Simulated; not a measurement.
# PbS2: a trial structure relaxed

The task: take a trial cell of PbS2 to zero force and stress.

Computed with an electronic-structure code (DFT PBE+D3(BJ), scalar-relativistic, plane waves, PAW, unless a step's input says otherwise).

## Step 1: Starting point

Symmetry: R-3m, No. 166, trigonal system. Conventional cell: a = 4.019 Å, b = 4.019 Å, c = 17.181 Å, α = 90.00°, β = 90.00°, γ = 120.00°. Pb (site symmetry -3m) is surrounded by 6 S at 2.85 Å. Around S (site symmetry 3m) lie 3 Pb at 2.85 Å.

Structure file:

```
Pb S
1.0
     2.00925    1.16004    5.72697
    -2.00925    1.16004    5.72697
     0.00000   -2.32008    5.72697
Pb S
1 2
Cartesian
  0.0000 0.0000 8.5905
  0.0000 0.0000 12.6622
  0.0000 0.0000 4.5187
```

A structure generator made this guess: close-packed anion layers stacked AB|C, with sites between them filled layer by layer (R-3m, No. 166). Its size is a rough estimate.

## Step 2: Probe: one point on a coarse mesh

File input.yaml:

```yaml
crystal:
  lattice:
    - [2.00925, 1.16004103, 5.72697057]
    - [-2.00925, 1.16004103, 5.72697057]
    - [0.0, -2.32008206, 5.72697057]
  atoms:
    - { symbol: Pb, position: [0.5, 0.5, 0.5] }
    - { symbol: S, position: [0.73699329, 0.73699329, 0.73699329] }
    - { symbol: S, position: [0.26300671, 0.26300671, 0.26300671] }
basis:
  ecutwfc: 420
kpoints:
  mp_grid: { grid: [6, 6, 6] }
hamiltonian:
  xc: pbe
  dispersion: d3bj
scf:
  occupations: { method: gaussian, width: 0.1 }
  lower_state_search: "off"
output:
  forces: true
  stress: true
  eigenvalues: true
```

On the command line:

```sh
$ dft run input.yaml --threads 1 --pin off --max-ram 2048MiB --backend cpu --events-out ev --progress --plain --runs-dir out
```

The session goes on with these runs: rough relaxation on the coarse mesh; relaxation on the finer mesh.

**Question.** What will these runs give? Wanted: conventional cell; volume; energy over the elements; gap on the mesh.

The runs gave:

```
                              quantity                                                                        value
symmetry at the end (tolerance 0.05 Å)                                                   space group R-3m (No. 166)
                     conventional cell  a = 3.853 Å, b = 3.853 Å, c = 16.731 Å, α = 90.00°, β = 90.00°, γ = 120.00°
                                volume                                                                23.90 Å³/atom
              energy over the elements                                                                 0.00 eV/atom
                       gap on the mesh                                                                 none (metal)
```

What this shows: The space group R-3m (No. 166) is kept, and the volume per atom shrinks by 10.5 % from the first guess. The formation energy of this structure is too near zero to say whether it is bound against the elements. No finished test with a distortion of lower symmetry is shown, so the end may be a saddle point. Spin-orbit coupling is left out for Pb.

Wall times with 3 atoms in the input, where recorded: PBE+D3(BJ) single point, 2.1 s; PBE+D3(BJ) cell relaxation (2 runs), 11 to 71 s each. They ran on one thread of Arm Neoverse V2. The times give a sense of scale, and aren't a controlled comparison. The hosts were shared with other jobs. The program was a development build.
